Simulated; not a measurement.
# Nb3Te8Mo: what a guessed cell relaxes into

Where does this trial cell of Nb3Te8Mo go when cell and atoms are let free, and does the end survive a random kick?

Method: DFT PBE, scalar-relativistic, plane waves, PAW.

1 further run of the same task is left out (it didn't finish). Runs told in other sessions of the task aren't counted.

## Step 1: The starting structure

It takes space group P-3m1 (No. 164, trigonal). Conventional cell: a = 3.646 Å, b = 3.646 Å, c = 29.927 Å, α = 90.00°, β = 90.00°, γ = 120.00°. Nb (site symmetry 3m) has 6 Te at 2.81 Å in its first shell of neighbours. Around Nb (site symmetry -3m) lie 6 Te at 2.81 Å. Te (site symmetry 3m) has 3 Mo at 2.77 Å in its first shell of neighbours. Around Te (site symmetry 3m) lie 3 Nb at 2.81 Å. Around Mo (site symmetry -3m) lie 6 Te at 2.77 Å.

As a file:

```cif
data_structure
_symmetry_space_group_name_H-M 'P 1'
_symmetry_Int_Tables_number 1
_cell_length_a 3.6460
_cell_length_b 3.6460
_cell_length_c 29.9267
_cell_angle_alpha 90.000
_cell_angle_beta 90.000
_cell_angle_gamma 120.000
_cell_volume 344.52
loop_
_atom_site_label
_atom_site_type_symbol
_atom_site_fract_x
_atom_site_fract_y
_atom_site_fract_z
_atom_site_occupancy
Nb1 Nb 0.00000 0.00000 0.74804 1
Nb2 Nb 0.00000 0.00000 0.25196 1
Nb3 Nb 0.00000 0.00000 0.50000 1
Te1 Te 0.66667 0.33333 0.94007 1
Te2 Te 0.66667 0.33333 0.18967 1
Te3 Te 0.66667 0.33333 0.43787 1
Te4 Te 0.66667 0.33333 0.68603 1
Te5 Te 0.33333 0.66667 0.81033 1
Te6 Te 0.33333 0.66667 0.05993 1
Te7 Te 0.33333 0.66667 0.31397 1
Te8 Te 0.33333 0.66667 0.56213 1
Mo1 Mo 0.00000 0.00000 0.00000 1
```

The start is the relaxed end of an invented cell (made as: elements ordered on the sites of the NbTe2 type, Nb/Mo on Nb (P-3m1, No. 164)), taken up again for a closer look.

## Step 2: A first look at the guess

Input file input.yaml:

```yaml
crystal:
  lattice:
    - [3.6459726, 0.0, 0.0]
    - [-1.8229863, 3.1575049, 0.0]
    - [0.0, 0.0, 29.9266757]
  atoms:
    - { symbol: Nb, position: [0.0, 0.0, 0.748035] }
    - { symbol: Nb, position: [0.0, 0.0, 0.251965] }
    - { symbol: Nb, position: [0.0, 0.0, 0.5] }
    - { symbol: Te, position: [0.6666667, 0.3333333, 0.940067] }
    - { symbol: Te, position: [0.6666667, 0.3333333, 0.189672] }
    - { symbol: Te, position: [0.6666667, 0.3333333, 0.437869] }
    - { symbol: Te, position: [0.6666667, 0.3333333, 0.686033] }
    - { symbol: Te, position: [0.3333333, 0.6666667, 0.810328] }
    - { symbol: Te, position: [0.3333333, 0.6666667, 0.059933] }
    - { symbol: Te, position: [0.3333333, 0.6666667, 0.313967] }
    - { symbol: Te, position: [0.3333333, 0.6666667, 0.562131] }
    - { symbol: Mo, position: [0.0, 0.0, 0.0] }
basis:
  ecutwfc: 420
kpoints:
  mp_grid: { grid: [6, 6, 1] }
hamiltonian:
  xc: pbe
scf:
  occupations: { method: gaussian, width: 0.1 }
  lower_state_search: "off"
output:
  forces: true
  stress: true
  eigenvalues: true
```

Run with:

```sh
$ dft run input.yaml --threads 4 --pin off --max-ram 8192MiB --backend cpu --events-out ev --progress --plain --runs-dir out
```

The program printed, shortened:

```text
Warning: RAYON_NUM_THREADS=4 ignored (pool sized by the plan → 4); use --threads N
[...]
Pseudopotentials: kind: paw
Pseudopotential: Nb, paw, valence charge 13, recommended cutoff 420 eV (normal), Nb.paw
Pseudopotential: Te, paw, valence charge 16, recommended cutoff 420 eV (normal), Te.paw
Pseudopotential: Mo, paw, valence charge 14, recommended cutoff 420 eV (normal), Mo.paw
Functional definition: PBE
[...]
Crystal: 12 atoms, lattice volume = 344.521 Å³
Basis set: ecut = 420 eV, 6641 PW (Γ), exchange–correlation on 50×50×432 points (8 copies of the dense FFT grid, shifted against one another)
Bands: 109, of which v1, the nominal top of the filled ones, is band 91 counted from 1 (90 counted from 0)
Symmetry: 12 space group operations
Space group: P-3m1 (ITA 164), of the structure as read, at distance tolerance 7.0e-5 Å
k-points: 7 of 36
[...]
SCF iter   1: F=—  HF=-74456.630357 eV  |F-HF|=—  |Δ(HF+E_count)|=         —  Δρ=3.32e-3  dr2=1.37e-1  ethr=1.77e-3  ⟨swp⟩=6.3  Hψ=2783  notcnv=0  defer=2
[...]
SCF iter   8: F=-74456.625682 eV  HF=-74456.625682 eV  |F-HF|=1.34e-8  |Δ(HF+E_count)|=   1.15e-9  Δρ=1.57e-6  dr2=2.06e-8  ethr=5.52e-11  ⟨swp⟩=11.3  Hψ=3317  notcnv=0
[...]
SCF converged after 8 iterations
Free energy (F): -74456.625682 eV
[...]
E sigma→0 (E₀):  -74456.602475 eV
Entropy (-TS):   -0.046415 eV (-3.868 meV/atom)
Fermi energy:    10.683020 eV
[...]
--- Forces (eV/Å), atoms counted from 1 ---
  atom   1  Nb    -0.00000000     0.00000000     0.08790170
  atom   2  Nb     0.00000000     0.00000000    -0.08790170
  atom   3  Nb     0.00000000     0.00000000     0.00000000
  atom   4  Te     0.00000000    -0.00000000    -0.06043672
  atom   5  Te     0.00000000    -0.00000000    -0.00321609
  atom   6  Te     0.00000000    -0.00000000    -0.04110150
  atom   7  Te     0.00000000    -0.00000000    -0.08382634
  atom   8  Te     0.00000000     0.00000000     0.00321609
[...]
--- Stress (GPa, compression-positive) ---
       -0.215147       0.000000       0.000000
        0.000000      -0.215147       0.000000
        0.000000       0.000000       0.272556
  P = ⅓ Tr σ = -0.0526 GPa (-0.526 kbar)
--- Band table (eV; the first three rows and the last of 7) ---
[...]
```

Wall time 5.1 s (4 threads of Arm Neoverse V1, shared host); peak memory 1.1 GiB.

From the probe: pressure -0.1 GPa, largest force 0.09 eV/Å, gap on this mesh none (metal). The relaxation goes to the converged mesh at once.

## Step 3: Spin check on a coarse mesh

input.yaml: that of step 2 with these lines changed.

```diff
@@ -6,5 +6,5 @@
   atoms:
-    - { symbol: Nb, position: [0.0, 0.0, 0.748035] }
-    - { symbol: Nb, position: [0.0, 0.0, 0.251965] }
-    - { symbol: Nb, position: [0.0, 0.0, 0.5] }
+    - { symbol: Nb, position: [0.0, 0.0, 0.748035], spin: 1.0 }
+    - { symbol: Nb, position: [0.0, 0.0, 0.251965], spin: 1.0 }
+    - { symbol: Nb, position: [0.0, 0.0, 0.5], spin: 1.0 }
     - { symbol: Te, position: [0.6666667, 0.3333333, 0.940067] }
@@ -17,3 +17,3 @@
     - { symbol: Te, position: [0.3333333, 0.6666667, 0.562131] }
-    - { symbol: Mo, position: [0.0, 0.0, 0.0] }
+    - { symbol: Mo, position: [0.0, 0.0, 0.0], spin: 1.0 }
 basis:
@@ -31 +31,4 @@
   eigenvalues: true
+  populations: true
+magnetization:
+  spin_polarized: true
```

Run with:

```sh
$ dft run input.yaml --threads 4 --pin off --max-ram 8192MiB --backend cpu --events-out ev --progress --plain --runs-dir out
```

The program printed, shortened:

```text
[...]
SCF converged after 23 iterations
Magnetization: 0.0000 μB (90.5000 up, 90.5000 down)
Absolute magnetization: 0.0001 μB (∫|ρ↑−ρ↓|, with the PAW one-centre terms)
Spin contamination: 0.0000 ħ² per cell (⟨S²⟩ above its minimum at these occupations)
[...]
Free energy (F): -74456.625682 eV
[...]
E sigma→0 (E₀):  -74456.602475 eV
Entropy (-TS):   -0.046414 eV (-3.868 meV/atom)
Fermi energy:    10.683026 eV
[...]
--- Forces (eV/Å), atoms counted from 1 ---
  atom   1  Nb     0.00000000     0.00000000     0.08789568
  atom   2  Nb    -0.00000000    -0.00000000    -0.08789568
  atom   3  Nb     0.00000000     0.00000000     0.00000000
  atom   4  Te    -0.00000000    -0.00000000    -0.06043802
  atom   5  Te     0.00000000    -0.00000000    -0.00322495
  atom   6  Te     0.00000000    -0.00000000    -0.04111566
  atom   7  Te     0.00000000    -0.00000000    -0.08382189
  atom   8  Te    -0.00000000     0.00000000     0.00322495
[...]
--- Stress (GPa, compression-positive) ---
       -0.215105      -0.000000       0.000000
       -0.000000      -0.215105       0.000000
        0.000000       0.000000       0.272596
  P = ⅓ Tr σ = -0.0525 GPa (-0.525 kbar)
--- Band table (eV; the first three rows and the last of 14) ---
[...]
--- Löwdin populations: 12 sites ---
  site symbol       q [e]    m [muB]
     0     Nb     12.9711    -0.0000
     1     Nb     12.9711    -0.0000
     2     Nb     12.9697     0.0000
     3     Te     15.9119    -0.0000
     4     Te     15.9410     0.0000
     5     Te     15.9306    -0.0000
     6     Te     15.9279     0.0000
     7     Te     15.9410     0.0000
     8     Te     15.9119    -0.0000
     9     Te     15.9279     0.0000
    10     Te     15.9306    -0.0000
    11     Mo     13.9774    -0.0000
  spilling = 0.003800 (of n_electrons = 181.000000)
```

It took 24 s on 4 threads of Arm Neoverse V1, shared host; peak memory 1.3 GiB.

By site:

```
atom  Löwdin electrons
 Nb1             12.97
 Nb2             12.97
 Nb3             12.97
 Te4             15.91
 Te5             15.94
 Te6             15.93
 Te7             15.93
 Te8             15.94
 Te9             15.91
Te10             15.93
Te11             15.93
Mo12             13.98
```

The Löwdin counts miss 0.69 of the 181 electrons, which the atomic orbitals do not span, so they are no charges.

The same cell is solved with trial moments on Mo and Nb. The largest site moment that stays is 0.00 μB and the cell's total 0.00 μB. The workflow keeps spin only above 0.25 μB on a site, so the next run goes without spin.

## Step 4: Full relaxation

Input file input.yaml:

```yaml
crystal:
  lattice:
    - [3.6459726, 0.0, 0.0]
    - [-1.8229863, 3.1575049, 0.0]
    - [0.0, 0.0, 29.9266757]
  atoms:
    - { symbol: Nb, position: [0.0, 0.0, 0.748035] }
    - { symbol: Nb, position: [0.0, 0.0, 0.251965] }
    - { symbol: Nb, position: [0.0, 0.0, 0.5] }
    - { symbol: Te, position: [0.6666667, 0.3333333, 0.940067] }
    - { symbol: Te, position: [0.6666667, 0.3333333, 0.189672] }
    - { symbol: Te, position: [0.6666667, 0.3333333, 0.437869] }
    - { symbol: Te, position: [0.6666667, 0.3333333, 0.686033] }
    - { symbol: Te, position: [0.3333333, 0.6666667, 0.810328] }
    - { symbol: Te, position: [0.3333333, 0.6666667, 0.059933] }
    - { symbol: Te, position: [0.3333333, 0.6666667, 0.313967] }
    - { symbol: Te, position: [0.3333333, 0.6666667, 0.562131] }
    - { symbol: Mo, position: [0.0, 0.0, 0.0] }
basis:
  ecutwfc: 420
kpoints:
  mp_grid: { grid: [12, 12, 2] }
hamiltonian:
  xc: pbe
scf:
  occupations: { method: gaussian, width: 0.1 }
output:
  forces: true
  stress: true
  eigenvalues: true
relax:
  adjacent_minimum: "off"
  f_tol: 0.01
  max_steps: 80
  cell: { stress_tol: 0.05 }
```

Run with:

```sh
$ dft run input.yaml --threads 4 --pin off --max-ram 8192MiB --backend cpu --events-out ev --progress --plain --runs-dir out
```

The program printed, shortened:

```text
Warning: RAYON_NUM_THREADS=4 ignored (pool sized by the plan → 4); use --threads N
[...]
Pseudopotentials: kind: paw
Pseudopotential: Nb, paw, valence charge 13, recommended cutoff 420 eV (normal), Nb.paw
Pseudopotential: Te, paw, valence charge 16, recommended cutoff 420 eV (normal), Te.paw
Pseudopotential: Mo, paw, valence charge 14, recommended cutoff 420 eV (normal), Mo.paw
Functional definition: PBE
[...]
Crystal: 12 atoms, lattice volume = 344.521 Å³
Basis set: ecut = 420 eV, 6641 PW (Γ), exchange–correlation on 50×50×432 points (8 copies of the dense FFT grid, shifted against one another)
Bands: 109, of which v1, the nominal top of the filled ones, is band 91 counted from 1 (90 counted from 0)
Symmetry: 12 space group operations
Space group: P-3m1 (ITA 164), of the structure as read, at distance tolerance 7.0e-5 Å
k-points: 38 of 288
[...]
  cell:  # Å, volume = 344.5212 Å³
    - [3.6459726039825626, 0.0, 0.0]
    - [-1.8229863019912813, 3.157504896551, 0.0]
    - [0.0, 0.0, 29.9266757]
  atoms:
    - { symbol: Nb, position: [0.0, 0.0, 0.7480350000000001] }
    - { symbol: Nb, position: [0.0, 0.0, 0.251965] }
    - { symbol: Nb, position: [0.0, 0.0, 0.5] }
    - { symbol: Te, position: [0.6666666666666666, 0.3333333333333333, 0.940067] }
    - { symbol: Te, position: [0.6666666666666666, 0.3333333333333333, 0.18967200000000004] }
    - { symbol: Te, position: [0.6666666666666666, 0.3333333333333333, 0.437869] }
    - { symbol: Te, position: [0.6666666666666666, 0.3333333333333333, 0.686033] }
    - { symbol: Te, position: [0.3333333333333333, 0.6666666666666666, 0.8103280000000002] }
    - { symbol: Te, position: [0.3333333333333333, 0.6666666666666666, 0.059933] }
    - { symbol: Te, position: [0.3333333333333333, 0.6666666666666666, 0.313967] }
    - { symbol: Te, position: [0.3333333333333333, 0.6666666666666666, 0.562131] }
    - { symbol: Mo, position: [0.0, 0.0, 0.0] }
```

It took 62 s on 4 threads of Arm Neoverse V1, shared host; peak memory 1.7 GiB.

Relaxation path:

| step | energy from step 1 (eV/cell) | largest force component (eV/Å) | pressure (GPa) | volume (Å³) |
| --- | --- | --- | --- | --- |
| 1 | 0.0000 | 0.0027 | 0.01 | 344.52 |
| 2 | 0.0000 | 0.0027 | 0.01 | 344.52 |

Step 1 is the start. Step 2 repeats the geometry before it on a plane-wave basis chosen anew for that cell, so its energy need not be comparable with the rows above.

|  | before | after | change |
| --- | --- | --- | --- |
| a (Å) | 3.646 | 3.646 | 0.0 % |
| b (Å) | 3.646 | 3.646 | 0.0 % |
| c (Å) | 29.927 | 29.927 | 0.0 % |
| volume (Å³/atom) | 28.71 | 28.71 | 0.0 % |
| shortest distance (Å) | 2.766 | 2.766 | 0.0 % |
| space group (0.01 Å) | P-3m1 | P-3m1 | same |

The run keeps the 12 symmetry operations of the start, so it could not have lowered the symmetry.

## Step 5: Reference for the kick test

Input file input.yaml:

```yaml
crystal:
  lattice:
    - [3.645972604, 0.0, 0.0]
    - [-1.822986302, 3.1575048966, 0.0]
    - [0.0, 0.0, 29.9266757]
  atoms:
    - { symbol: Nb, position: [0.0, 0.0, 0.748035] }
    - { symbol: Nb, position: [0.0, 0.0, 0.251965] }
    - { symbol: Nb, position: [0.0, 0.0, 0.5] }
    - { symbol: Te, position: [0.6666666667, 0.3333333333, 0.940067] }
    - { symbol: Te, position: [0.6666666667, 0.3333333333, 0.189672] }
    - { symbol: Te, position: [0.6666666667, 0.3333333333, 0.437869] }
    - { symbol: Te, position: [0.6666666667, 0.3333333333, 0.686033] }
    - { symbol: Te, position: [0.3333333333, 0.6666666667, 0.810328] }
    - { symbol: Te, position: [0.3333333333, 0.6666666667, 0.059933] }
    - { symbol: Te, position: [0.3333333333, 0.6666666667, 0.313967] }
    - { symbol: Te, position: [0.3333333333, 0.6666666667, 0.562131] }
    - { symbol: Mo, position: [0.0, 0.0, 0.0] }
basis:
  ecutwfc: 420
kpoints:
  mp_grid: { grid: [6, 6, 1] }
hamiltonian:
  xc: pbe
scf:
  occupations: { method: gaussian, width: 0.2 }
  lower_state_search: "off"
output:
  forces: true
  stress: true
  eigenvalues: true
```

Run with:

```sh
$ dft run input.yaml --threads 4 --pin off --max-ram 8192MiB --backend cpu --events-out ev --progress --plain --runs-dir out
```

The program printed, shortened:

```text
Warning: RAYON_NUM_THREADS=4 ignored (pool sized by the plan → 4); use --threads N
[...]
Pseudopotentials: kind: paw
Pseudopotential: Nb, paw, valence charge 13, recommended cutoff 420 eV (normal), Nb.paw
Pseudopotential: Te, paw, valence charge 16, recommended cutoff 420 eV (normal), Te.paw
Pseudopotential: Mo, paw, valence charge 14, recommended cutoff 420 eV (normal), Mo.paw
Functional definition: PBE
[...]
Crystal: 12 atoms, lattice volume = 344.521 Å³
Basis set: ecut = 420 eV, 6641 PW (Γ), exchange–correlation on 50×50×432 points (8 copies of the dense FFT grid, shifted against one another)
Bands: 109, of which v1, the nominal top of the filled ones, is band 91 counted from 1 (90 counted from 0)
Symmetry: 12 space group operations
Space group: P-3m1 (ITA 164), of the structure as read, at distance tolerance 7.0e-5 Å
k-points: 7 of 36
[...]
SCF converged after 8 iterations
Free energy (F): -74456.689958 eV
[...]
E sigma→0 (E₀):  -74456.609915 eV
Entropy (-TS):   -0.160086 eV (-13.341 meV/atom)
Fermi energy:    10.662680 eV
[...]
--- Forces (eV/Å), atoms counted from 1 ---
  atom   1  Nb     0.00000000     0.00000000     0.06398475
  atom   2  Nb    -0.00000000    -0.00000000    -0.06398475
  atom   3  Nb     0.00000000     0.00000000     0.00000000
  atom   4  Te     0.00000000     0.00000000    -0.04644752
  atom   5  Te    -0.00000000     0.00000000    -0.00471534
  atom   6  Te     0.00000000     0.00000000    -0.03445579
  atom   7  Te    -0.00000000     0.00000000    -0.06536153
  atom   8  Te    -0.00000000    -0.00000000     0.00471534
[...]
--- Stress (GPa, compression-positive) ---
       -0.134889      -0.000000       0.000000
       -0.000000      -0.134889       0.000000
        0.000000       0.000000       0.202876
  P = ⅓ Tr σ = -0.0223 GPa (-0.223 kbar)
--- Band table (eV; the first three rows and the last of 7) ---
[...]
```

Run time: 4.9 s. Hardware: 4 threads of Arm Neoverse V1, shared host; peak memory 1.2 GiB.

The cell holds 12 atoms.

[end of part 1 of 2]
